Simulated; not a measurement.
# YSb3: a trial structure relaxed

Where does YSb3 go from the start given, BiF3 (D0_3) type (Fm-3m, No. 225)?

Program: an electronic-structure code. Level of theory: DFT PBE, scalar-relativistic, plane waves, PAW. These are calculated values, not measurements.

## (1) The system as given

It takes space group Fm-3m (No. 225, cubic). Conventional cell: a = 7.959 Å, b = 7.959 Å, c = 7.959 Å, α = 90.00°, β = 90.00°, γ = 90.00°. Y (site symmetry m-3m) is surrounded by 8 Sb at 3.45 Å. Sb (site symmetry m-3m) is surrounded by 8 Sb at 3.45 Å. Around Sb (site symmetry -43m) lie 4 Y at 3.45 Å and 4 Sb at 3.45 Å.

As a file:

```
Y Sb
1.0
     0.00000    3.97931    3.97931
     3.97931    0.00000    3.97931
     3.97931    3.97931    0.00000
Y Sb
1 3
Direct
  0.00000 0.00000 0.00000
  0.50000 0.50000 0.50000
  0.25000 0.25000 0.25000
  0.75000 0.75000 0.75000
```

## (2) A first look at the start

input.yaml reads:

```yaml
crystal:
  lattice:
    - [0.0, 3.9793084896, 3.9793084896]
    - [3.9793084896, 0.0, 3.9793084896]
    - [3.9793084896, 3.9793084896, 0.0]
  atoms:
    - { symbol: "Y", position: [0.0, 0.0, 0.0] }
    - { symbol: Sb, position: [0.5, 0.5, 0.5] }
    - { symbol: Sb, position: [0.25, 0.25, 0.25] }
    - { symbol: Sb, position: [0.75, 0.75, 0.75] }
basis:
  ecutwfc: 420
kpoints:
  mp_grid: { grid: [4, 4, 4] }
hamiltonian:
  xc: pbe
scf:
  occupations: { method: gaussian, width: 0.1 }
  lower_state_search: "off"
output:
  forces: true
  stress: true
  eigenvalues: true
```

On the command line:

```sh
$ dft run input.yaml --threads 1 --pin off --max-ram 2560MiB --backend cpu --events-out ev --progress --plain --runs-dir out
```

Log (excerpt; [...] marks lines left out):

```text
Warning: RAYON_NUM_THREADS=1 ignored (pool sized by the plan → 1); use --threads N
[...]
Pseudopotentials: kind: paw
Pseudopotential: Y, paw, valence charge 11, recommended cutoff 420 eV (normal), Y.paw
Pseudopotential: Sb, paw, valence charge 15, recommended cutoff 420 eV (normal), Sb.paw
Functional definition: PBE
[...]
Crystal: 4 atoms, lattice volume = 126.024 Å³
Basis set: ecut = 420 eV, 2445 PW (Γ), exchange–correlation on 80×80×80 points (8 copies of the dense FFT grid, shifted against one another)
Bands: 34, of which v1, the nominal top of the filled ones, is band 28 counted from 1 (27 counted from 0)
Symmetry: 48 space group operations
Space group: Fm-3m (ITA 225), of the structure as read, at distance tolerance 5.0e-5 Å
k-points: 8 of 64
[...]
SCF iter   1: F=—  HF=-23302.691920 eV  |F-HF|=—  |Δ(HF+E_count)|=         —  Δρ=1.84e-3  dr2=9.50e-3  ethr=1.77e-3  ⟨swp⟩=6.0  Hψ=1070  notcnv=0
[...]
SCF iter   6: F=-23302.691862 eV  HF=-23302.691862 eV  |F-HF|=3.31e-10  |Δ(HF+E_count)|=   3.10e-7  Δρ=4.60e-6  dr2=3.04e-8  ethr=1.79e-10  ⟨swp⟩=8.1  Hψ=1084  notcnv=0
[...]
SCF converged after 6 iterations
Free energy (F): -23302.691862 eV
[...]
E sigma→0 (E₀):  -23302.681622 eV
Entropy (-TS):   -0.020481 eV (-5.120 meV/atom)
Fermi energy:    9.592886 eV
[...]
--- Forces (eV/Å), atoms counted from 1 ---
  atom   1  Y     -0.00000000     0.00000000    -0.00000000
  atom   2  Sb     0.00000000    -0.00000000    -0.00000000
  atom   3  Sb     0.00000000    -0.00000000    -0.00000000
  atom   4  Sb    -0.00000000     0.00000000     0.00000000
[...]
--- Stress (GPa, compression-positive) ---
       -5.433808       0.000000      -0.000000
        0.000000      -5.433808      -0.000000
        0.000000       0.000000      -5.433808
  P = ⅓ Tr σ = -5.4338 GPa (-54.338 kbar)
--- Band table (eV; the first three rows and the last of 8) ---
[...]
```

Run time: 2.3 s. Hardware: 1 thread of Arm Neoverse V1, shared host; peak memory 0.36 GiB.

From the probe: pressure -5.4 GPa, largest force 0.00 eV/Å, gap on this mesh none (metal). With stress or forces this large, a rough relaxation on a coarse mesh goes ahead of the careful one.

## (3) Coarse relaxation

Changes to input.yaml since step 2:

```diff
@@ -23 +23,6 @@
   eigenvalues: true
+relax:
+  adjacent_minimum: "off"
+  f_tol: 0.04
+  max_steps: 70
+  cell: { stress_tol: 0.4 }
```

On the command line:

```sh
$ dft run input.yaml --threads 1 --pin off --max-ram 2560MiB --backend cpu --events-out ev --progress --plain --runs-dir out
```

Log:

```text
Warning: RAYON_NUM_THREADS=1 ignored (pool sized by the plan → 1); use --threads N
Engine: dft, aarch64-unknown-linux-gnu
[... 4 set-up lines as earlier in the session ...]
  parameter kappa = 0.804
  parameter beta = 0.06672455060314922
  exchange = pbe_x(kappa = kappa, mu = beta*pi^2/3)
  correlation = pbe_c(beta = beta)
Crystal: 4 atoms, lattice volume = 126.024 Å³
Basis set: ecut = 420 eV, 2445 PW (Γ), exchange–correlation on 80×80×80 points (8 copies of the dense FFT grid, shifted against one another)
Bands: 34, of which v1, the nominal top of the filled ones, is band 28 counted from 1 (27 counted from 0)
[... 2 set-up lines as earlier in the session ...]
k-points: 8 of 64
Non-local potential: Y, projectors of the file, l = 0: 3, l = 1: 2, l = 2: 2, l = 3: 1
Non-local potential: Sb, projectors of the file, l = 0: 2, l = 1: 2, l = 2: 2, l = 3: 2
PAW form: soft (Blöchl's): semilocal exchange-correlation on the pseudo side does not see the compensation charge
PAW one-centre angular grid: Y, 590 points (default); XC on 64 Gauss nodes
PAW one-centre angular grid: Sb, 590 points (default); XC on 64 Gauss nodes
Initial density: superposition of atomic densities (neutral atoms: chi_scale 0, normalization atom), corrected by the library's trained network
Initial wavefunctions: pseudopotential atomic-orbital guess
Functional: x = pbe(κ = 0.804, μ = 0.2195149727645171), c = pbe(β = 0.06672455060314922)
SCF iter   1: F=—  HF=-23302.691920 eV  |F-HF|=—  |Δ(HF+E_count)|=         —  Δρ=1.84e-3  dr2=9.50e-3  ethr=1.77e-3  ⟨swp⟩=6.0  Hψ=1070  notcnv=0
preconditioner: auto → Kerker (q_TF=auto, 2.383 Å⁻¹)  [metal: Δε(μ)=0.065 eV  Ē_g=6.062 eV  σ=0.100 eV  W_gap=0.33  n_scr=26 (ndim 8)  ℏωp=14.0 eV  f_vac=0.000  D(μ)=3.86/eV (n_scr^D=26)]
SCF iter   2: F=—  HF=-23302.691506 eV  |F-HF|=—  |Δ(HF+E_count)|=   4.14e-4  Δρ=9.30e-4  dr2=1.72e-3  ethr=1.70e-5  ⟨swp⟩=2.0  Hψ=415  notcnv=0
SCF iter   3: F=—  HF=-23302.691816 eV  |F-HF|=—  |Δ(HF+E_count)|=   3.10e-4  Δρ=2.55e-4  dr2=8.16e-5  ethr=3.08e-6  ⟨swp⟩=2.0  Hψ=321  notcnv=0
SCF iter   4: F=—  HF=-23302.691860 eV  |F-HF|=—  |Δ(HF+E_count)|=   4.40e-5  Δρ=7.37e-5  dr2=7.36e-6  ethr=1.46e-7  ⟨swp⟩=2.0  Hψ=339  notcnv=0
SCF iter   5: F=—  HF=-23302.691862 eV  |F-HF|=—  |Δ(HF+E_count)|=   2.14e-6  Δρ=1.88e-5  dr2=4.13e-7  ethr=1.31e-8  ⟨swp⟩=2.0  Hψ=375  notcnv=0
SCF iter   6: F=-23302.691862 eV  HF=-23302.691862 eV  |F-HF|=3.49e-10  |Δ(HF+E_count)|=   3.10e-7  Δρ=4.60e-6  dr2=3.04e-8  ethr=1.79e-10  ⟨swp⟩=8.1  Hψ=1084  notcnv=0
SCF 1 converged in 6 iterations: F = -23302.691862 eV  dr2 = 3.04e-8
relax step   1: F+E_penalty+E_count = -23302.69186238 eV  Δ(F+E_penalty+E_count) = +0.000e0 eV  max|allowed force component| = 2.429e-17 eV/Å  Δτ_max = 0.0000 Å  P = -5.434 GPa  Ω = 126.024 Å³  (6 SCF iters, dr2 threshold 1.00e-7 eV, accepted)
Crystal: 4 atoms, lattice volume = 108.785 Å³
Basis set: ecut = 420 eV, 2109 PW (Γ), exchange–correlation on 80×80×80 points (8 copies of the dense FFT grid, shifted against one another)
Initial density: handed on by an earlier stage of this run
Initial wavefunctions: those handed on with the density
iter 1 solved again at ethr=5.81e-4 eV; its pass at ethr=3.10e-3 eV (dr2=3.26e-1 eV) is discarded
SCF iter   1: F=—  HF=-23303.064770 eV  |F-HF|=—  |Δ(HF+E_count)|=         —  Δρ=8.94e-3  dr2=3.29e-1  ethr=5.81e-4  ⟨swp⟩=1.0  Hψ=1440  notcnv=0
preconditioner: auto → Resta (q_TF=auto, 2.442 Å⁻¹)  ε∞=6.4  [insulator: Δε(μ)=0.132 eV  Ē_g=6.501 eV  σ=0.100 eV  W_gap=0.52  n_scr=26 (ndim 8)  ℏωp=15.1 eV  f_vac=0.000  D(μ)=2.43/eV (n_scr^D=14)  ε∞_Penn≈6.4]
SCF iter   2: F=—  HF=-23302.991444 eV  |F-HF|=—  |Δ(HF+E_count)|=   7.33e-2  Δρ=3.32e-3  dr2=3.92e-2  ethr=5.81e-4  ⟨swp⟩=2.2  Hψ=349  notcnv=0
SCF iter   3: F=—  HF=-23302.982055 eV  |F-HF|=—  |Δ(HF+E_count)|=   9.39e-3  Δρ=8.23e-4  dr2=7.92e-4  ethr=7.00e-5  ⟨swp⟩=2.2  Hψ=319  notcnv=0
SCF iter   4: F=—  HF=-23302.982072 eV  |F-HF|=—  |Δ(HF+E_count)|=   1.70e-5  Δρ=1.95e-4  dr2=3.69e-5  ethr=1.41e-6  ⟨swp⟩=2.0  Hψ=369  notcnv=0
SCF iter   5: F=—  HF=-23302.982083 eV  |F-HF|=—  |Δ(HF+E_count)|=   1.14e-5  Δρ=4.25e-5  dr2=2.16e-6  ethr=6.58e-8  ⟨swp⟩=2.1  Hψ=495  notcnv=0
SCF iter   6: F=-23302.982083 eV  HF=-23302.982083 eV  |F-HF|=3.36e-8  |Δ(HF+E_count)|=   1.11e-7  Δρ=6.69e-6  dr2=5.87e-8  ethr=7.14e-10  ⟨swp⟩=7.5  Hψ=1104  notcnv=0
SCF 2 converged in 6 iterations: F = -23302.982083 eV  dr2 = 5.87e-8
relax step   2: F+E_penalty+E_count = -23302.98208324 eV  Δ(F+E_penalty+E_count) = -2.902e-1 eV  max|allowed force component| = 1.527e-16 eV/Å  Δτ_max = 0.0000 Å  P = +1.087 GPa  Ω = 108.785 Å³  energy of the carried Pulay correction = +2.621e-3 eV  (6 SCF iters, dr2 threshold 4.00e-7 eV, accepted)
Crystal: 4 atoms, lattice volume = 111.323 Å³
iter 1 solved again at ethr=1.33e-5 eV; its pass at ethr=3.10e-3 eV (dr2=7.47e-3 eV) is discarded
SCF iter   1: F=—  HF=-23302.989416 eV  |F-HF|=—  |Δ(HF+E_count)|=         —  Δρ=1.35e-3  dr2=7.82e-3  ethr=1.33e-5  ⟨swp⟩=1.2  Hψ=1348  notcnv=0
preconditioner: auto → Resta (q_TF=auto, 2.433 Å⁻¹)  ε∞=6.2  [insulator: Δε(μ)=0.140 eV  Ē_g=6.542 eV  σ=0.100 eV  W_gap=0.54  n_scr=26 (ndim 8)  ℏωp=14.9 eV  f_vac=0.000  D(μ)=3.61/eV (n_scr^D=26)  ε∞_Penn≈6.2]
SCF iter   2: F=—  HF=-23302.987670 eV  |F-HF|=—  |Δ(HF+E_count)|=   1.75e-3  Δρ=5.00e-4  dr2=9.27e-4  ethr=1.33e-5  ⟨swp⟩=2.0  Hψ=296  notcnv=0
SCF iter   3: F=—  HF=-23302.987453 eV  |F-HF|=—  |Δ(HF+E_count)|=   2.17e-4  Δρ=1.24e-4  dr2=1.47e-5  ethr=1.66e-6  ⟨swp⟩=2.2  Hψ=320  notcnv=0
SCF iter   4: F=—  HF=-23302.987452 eV  |F-HF|=—  |Δ(HF+E_count)|=   9.90e-7  Δρ=2.69e-5  dr2=7.63e-7  ethr=2.63e-8  ⟨swp⟩=2.0  Hψ=433  notcnv=0
SCF iter   5: F=-23302.987452 eV  HF=-23302.987452 eV  |F-HF|=7.45e-9  |Δ(HF+E_count)|=   2.18e-7  Δρ=7.99e-6  dr2=7.06e-8  ethr=7.14e-10  ⟨swp⟩=6.1  Hψ=1035  notcnv=0
SCF 3 converged in 5 iterations: F = -23302.987452 eV  dr2 = 7.06e-8
relax step   3: F+E_penalty+E_count = -23302.98745211 eV  Δ(F+E_penalty+E_count) = -5.369e-3 eV  max|allowed force component| = 1.584e-16 eV/Å  Δτ_max = 0.0000 Å  P = -0.325 GPa  Ω = 111.323 Å³  energy of the carried Pulay correction = +2.211e-3 eV  (5 SCF iters, dr2 threshold 4.00e-7 eV, accepted)
Initial wavefunctions: pseudopotential atomic-orbital guess (no wavefunctions were taken with the density)
iter 1 solved again at ethr=1.07e-7 eV; its pass at ethr=3.10e-3 eV (dr2=6.00e-5 eV) is discarded
SCF iter   1: F=—  HF=-23302.984973 eV  |F-HF|=—  |Δ(HF+E_count)|=         —  Δρ=1.06e-4  dr2=1.50e-6  ethr=1.07e-7  ⟨swp⟩=3.8  Hψ=1803  notcnv=0
preconditioner: auto → Resta (q_TF=auto, 2.433 Å⁻¹)  ε∞=6.2  [insulator: Δε(μ)=0.155 eV  Ē_g=6.517 eV  σ=0.100 eV  W_gap=0.54  n_scr=26 (ndim 8)  ℏωp=14.9 eV  f_vac=0.000  D(μ)=3.38/eV (n_scr^D=26)  ε∞_Penn≈6.2]
SCF iter   2: F=—  HF=-23302.984977 eV  |F-HF|=—  |Δ(HF+E_count)|=   4.10e-6  Δρ=5.56e-5  dr2=4.20e-7  ethr=2.67e-9  ⟨swp⟩=2.0  Hψ=334  notcnv=0
SCF iter   3: F=—  HF=-23302.984979 eV  |F-HF|=—  |Δ(HF+E_count)|=   1.45e-6  Δρ=2.51e-6  dr2=3.44e-9  ethr=7.51e-10  ⟨swp⟩=2.0  Hψ=489  notcnv=0
SCF iter   4: F=-23302.984979 eV  HF=-23302.984979 eV  |F-HF|=2.44e-10  |Δ(HF+E_count)|=   2.52e-9  Δρ=7.98e-7  dr2=4.91e-10  ethr=4.57e-12  ⟨swp⟩=5.9  Hψ=993  notcnv=0
SCF 4 converged in 4 iterations: F = -23302.984979 eV  dr2 = 4.91e-10
relax step   4: F+E_penalty+E_count = -23302.98497889 eV  Δ(F+E_penalty+E_count) = +2.473e-3 eV  max|allowed force component| = 1.342e-16 eV/Å  Δτ_max = 0.0000 Å  P = -0.324 GPa  Ω = 111.323 Å³  stress off target by 3.24e-1 GPa  SCF on the basis re-selected at this cell (its energy is not comparable with the rows above)  (4 SCF iters)
basis re-selected at this cell: Δ(F+E_penalty+E_count) = +2.473e-3 eV, ΔP = +0.001 GPa vs the last step (what re-selecting the basis moved, of the pressure what is left beyond the Pulay correction that the steps carried, after the strain that the cell walked since its last selection, with what the two solves' SCF thresholds leave and, on support functions, any second-order correction that the steps lacked; it is no measure of the basis error at this ecutwfc). This SCF's stress stands 3.24e-1 GPa from its target on what of the cell is left free (relax.cell.stress_tol is 4.00e-1 GPa) and its largest allowed force component is 1.34e-16 eV/Å (relax.f_tol is 4.00e-2 eV/Å): within both
SCF converged after 4 iterations
Free energy (F): -23302.984979 eV
Harris-Foulkes:  -23302.984979 eV  (|F-HF|=2.44e-10)
Internal energy: -23302.968056 eV  (E = F + TS)
E sigma→0 (E₀):  -23302.976517 eV
Entropy (-TS):   -0.016923 eV (-4.231 meV/atom)
Fermi energy:    11.391808 eV
--- Per-component energies (eV) ---
  E_band       = -547.054699
  E_kinetic    = 925.085309
  E_local      = -5020.110712  (includes V_loc(G=0)·N_el)
  E_nonlocal   = 1135.721880
  E_hartree    = 2217.971764
  E_xc         = -589.175244
  E_vxc        = -488.557864  (∫ρ·V_xc dr)
  E_paw        = -16550.572620  (= ΣΔE_a)
  E_vpaw       = -1535.136633  (= ΣTr[D̂ρ^β])
  E_aug_tail   = -0.000001  (compensation charges beyond the density's cutoff)
  E_ewald      = -5421.888431
  E_smearing   = -0.016923  (= −TS)
  E_closure    = -0.000000  (closes the sum)
  Σ components = -23302.984979   (vs F -23302.984979, Δ=0.00e0)
--- Forces (eV/Å), atoms counted from 1 ---
  atom   1  Y     -0.00000000     0.00000000     0.00000000
  atom   2  Sb     0.00000000     0.00000000     0.00000000
  atom   3  Sb     0.00000000     0.00000000     0.00000000
  atom   4  Sb    -0.00000000    -0.00000000    -0.00000000
  max |Σ_I F_I| component: 4.63e-17 eV/Å
--- Stress (GPa, compression-positive) ---
       -0.323573      -0.000000      -0.000000
       -0.000000      -0.323573      -0.000000
       -0.000000      -0.000000      -0.323573
  P = ⅓ Tr σ = -0.3236 GPa (-3.236 kbar)
--- Band table (eV; the first three rows and the last of 8) ---
  k-point 0: bands = ["-31.9206", "-18.2456", "-18.2456", "-18.2438", "-18.2438", "-18.2438", "-17.4315", "-17.4315", "-17.4315", "-17.4289", "-17.4289", "-17.4177", "-17.4177", "-17.4177", "-17.4007", "-17.4007", "-11.9025", "-11.9025", "-11.9025", "-0.6288", "3.6460", "4.6289", "8.0070", "8.0070", "8.0070", "8.8564", "8.8564", "8.8564", "11.8499", "11.8499", "12.2193", "12.2193", "12.2193", "15.6257"]
  k-point 1: bands = ["-31.9205", "-18.2455", "-18.2455", "-18.2440", "-18.2440", "-18.2436", "-17.4291", "-17.4291", "-17.4277", "-17.4249", "-17.4249", "-17.4206", "-17.4194", "-17.4194", "-17.4049", "-17.4049", "-11.9118", "-11.9037", "-11.9037", "-0.1840", "2.9202", "3.9374", "7.6432", "7.6432", "8.2237", "9.1482", "9.1482", "10.6845", "11.5721", "11.6642", "11.6642", "13.1040", "13.1040", "15.5443"]
  k-point 2: bands = ["-31.9204", "-18.2454", "-18.2454", "-18.2441", "-18.2441", "-18.2434", "-17.4244", "-17.4244", "-17.4239", "-17.4237", "-17.4236", "-17.4236", "-17.4151", "-17.4151", "-17.4148", "-17.4148", "-11.9210", "-11.9049", "-11.9049", "0.6992", "1.6538", "3.6210", "7.3664", "7.3664", "8.3646", "9.4924", "9.4924", "11.3413", "11.3413", "11.5354", "13.2209", "14.2511", "14.3795", "14.3795"]
  k-point 7: bands = ["-31.9203", "-18.2453", "-18.2451", "-18.2443", "-18.2437", "-18.2437", "-17.4285", "-17.4264", "-17.4236", "-17.4236", "-17.4227", "-17.4227", "-17.4214", "-17.4187", "-17.4073", "-17.4073", "-11.9149", "-11.9149", "-11.9090", "1.4825", "2.0126", "2.0126", "6.0477", "8.3479", "8.3479", "9.5860", "11.0181", "11.1556", "12.4264", "12.5752", "12.5752", "13.0942", "14.3382", "15.0126"]
--- Relaxed structure (3 steps of the walk, 3 accepted, 1 SCFs on fresh bases) ---
  F+E_penalty+E_count = -23302.98497889 eV   max|allowed force component| = 1.342e-16 eV/Å   (the final SCF, on the basis selected at the relaxed cell)
  cell:  # Å, volume = 111.3229 Å³
    - [-1.4012273090462873e-33, 3.818137111841479, 3.818137111841479]
    - [3.818137111841479, 1.0700281269080741e-33, 3.818137111841479]
    - [3.818137111841479, 3.818137111841479, 1.5031347497041992e-33]
  atoms:
    - { symbol: Y, position: [5.905512526293465e-34, -7.787260515143352e-34, -1.247146440031454e-34] }
    - { symbol: Sb, position: [0.5, 0.5, 0.5] }
    - { symbol: Sb, position: [0.25, 0.25, 0.25] }
    - { symbol: Sb, position: [0.7499999999999999, 0.7499999999999999, 0.7499999999999999] }
```

Wall time 9.6 s (1 thread of Arm Neoverse V1, shared host); peak memory 0.38 GiB.

Step by step:

| step | E - E(step 1) (eV/cell) | largest force component (eV/Å) | pressure (GPa) | volume (Å³) |
| --- | --- | --- | --- | --- |
| 1 | 0.0000 | 0.0000 | -5.43 | 126.02 |
| 2 | -0.2902 | 0.0000 | 1.09 | 108.78 |
| 3 | -0.2956 | 0.0000 | -0.32 | 111.32 |
| 4 | -0.2931 | 0.0000 | -0.32 | 111.32 |

Step 1 is the start. Step 4 repeats the geometry before it on a plane-wave basis chosen anew for that cell, so its energy need not be comparable with the rows above.

Lengths and angles in the start's conventional setting:

|  | before | after | change |
| --- | --- | --- | --- |
| a (Å) | 7.959 | 7.636 | -4.1 % |
| b (Å) | 7.959 | 7.636 | -4.1 % |
| c (Å) | 7.959 | 7.636 | -4.1 % |
| volume (Å³/atom) | 31.51 | 27.83 | -11.7 % |
| shortest distance (Å) | 3.446 | 3.307 | -4.1 % |
| space group (0.01 Å) | Fm-3m | Fm-3m | same |

Forces and stress were held to the start's 48 operations: a distortion of lower symmetry was not tested.

## (4) Full relaxation

input.yaml reads:

```yaml
crystal:
  lattice:
    - [0.0, 3.8181371118, 3.8181371118]
    - [3.8181371118, 0.0, 3.8181371118]
    - [3.8181371118, 3.8181371118, 0.0]
  atoms:
    - { symbol: "Y", position: [0.0, 0.0, 0.0] }
    - { symbol: Sb, position: [0.5, 0.5, 0.5] }
    - { symbol: Sb, position: [0.25, 0.25, 0.25] }
    - { symbol: Sb, position: [0.75, 0.75, 0.75] }
basis:
  ecutwfc: 420
kpoints:
  mp_grid: { grid: [10, 10, 10] }
hamiltonian:
  xc: pbe
scf:
  occupations: { method: gaussian, width: 0.1 }
output:
  forces: true
  stress: true
  eigenvalues: true
relax:
  adjacent_minimum: "off"
  f_tol: 0.01
  max_steps: 80
  cell: { stress_tol: 0.05 }
```

On the command line:

```sh
$ dft run input.yaml --threads 1 --pin off --max-ram 2560MiB --backend cpu --events-out ev --progress --plain --runs-dir out
```

Log (excerpt; [...] marks lines left out):

```text
Warning: RAYON_NUM_THREADS=1 ignored (pool sized by the plan → 1); use --threads N
[...]
[... 4 set-up lines as earlier in the session ...]
[...]
Crystal: 4 atoms, lattice volume = 111.323 Å³
Basis set: ecut = 420 eV, 2109 PW (Γ), exchange–correlation on 80×80×80 points (8 copies of the dense FFT grid, shifted against one another)
Bands: 34, of which v1, the nominal top of the filled ones, is band 28 counted from 1 (27 counted from 0)
[... 1 set-up line as earlier in the session ...]
Space group: Fm-3m (ITA 225), of the structure as read, at distance tolerance 4.8e-5 Å
k-points: 47 of 1000
[...]
SCF iter   1: F=—  HF=-23302.934225 eV  |F-HF|=—  |Δ(HF+E_count)|=         —  Δρ=1.62e-3  dr2=5.73e-3  ethr=1.77e-3  ⟨swp⟩=6.0  Hψ=6354  notcnv=0
[...]
  atom   4  Sb    -0.00000000    -0.00000000    -0.00000000
[...]
--- Stress (GPa, compression-positive) ---
       -0.048949      -0.000000      -0.000000
        0.000000      -0.048949      -0.000000
       -0.000000       0.000000      -0.048949
  P = ⅓ Tr σ = -0.0489 GPa (-0.489 kbar)
--- Band table (eV; the first three rows and the last of 47) ---
[...]
--- Relaxed structure (2 steps of the walk, 2 accepted, 1 SCFs on fresh bases) ---
  F+E_penalty+E_count = -23302.93402203 eV   max|allowed force component| = 1.954e-16 eV/Å   (the final SCF, on the basis selected at the relaxed cell)
  cell:  # Å, volume = 111.6000 Å³
    - [4.458450528783641e-35, 3.8213020366495747, 3.8213020366495747]
    - [3.8213020366495747, 2.0063027379526383e-34, 3.8213020366495747]
    - [3.8213020366495747, 3.8213020366495747, 2.133687038775028e-34]
  atoms:
    - { symbol: Y, position: [-6.699276721844667e-36, 8.538293861174578e-36, 1.7207946089444146e-35] }
    - { symbol: Sb, position: [0.5, 0.5, 0.5] }
    - { symbol: Sb, position: [0.25, 0.25, 0.25] }
    - { symbol: Sb, position: [0.75, 0.75, 0.75] }
```

It took 34 s on 1 thread of Arm Neoverse V1, shared host; peak memory 0.46 GiB.

Relaxation path:

```
step  energy from step 1 (eV/cell)  largest force component (eV/Å)  pressure (GPa)  volume (Å³)
   1                        0.0000                          0.0000            0.10       111.32
   2                        0.0000                          0.0000           -0.05       111.60
   3                        0.0000                          0.0000           -0.05       111.60
```

Step 1 is the start. Step 3 repeats the geometry before it on a plane-wave basis chosen anew for that cell, so its energy need not be comparable with the rows above.

Lengths and angles in the start's conventional setting:

|  | before | after | change |
| --- | --- | --- | --- |
| a (Å) | 7.636 | 7.643 | +0.1 % |
| b (Å) | 7.636 | 7.643 | +0.1 % |
| c (Å) | 7.636 | 7.643 | +0.1 % |
| volume (Å³/atom) | 27.83 | 27.90 | +0.2 % |
| shortest distance (Å) | 3.307 | 3.309 | +0.1 % |
| space group (0.01 Å) | Fm-3m | Fm-3m | same |

Forces and stress were held to the start's 48 operations: a distortion of lower symmetry was not tested.

## (5) Results

Formation energies count from the elements, computed with the same settings in runs not shown here.

| quantity | value |
| --- | --- |
| cell (conventional) | a = 7.643 Å, b = 7.643 Å, c = 7.643 Å, α = 90.00°, β = 90.00°, γ = 90.00° |
| space group | Fm-3m (No. 225) |
| volume | 27.90 Å³/atom |
| gap on the mesh | none (metal) |
| formation energy from the elements | -0.198 eV/atom |

What this shows: The space group stayed Fm-3m, and from the first guess the volume went from 31.51 to 27.90 Å³/atom. With -0.20 eV/atom it lies under the elements, which doesn't yet make it stable against other compounds of them. Spin-orbit coupling is left out for Sb.
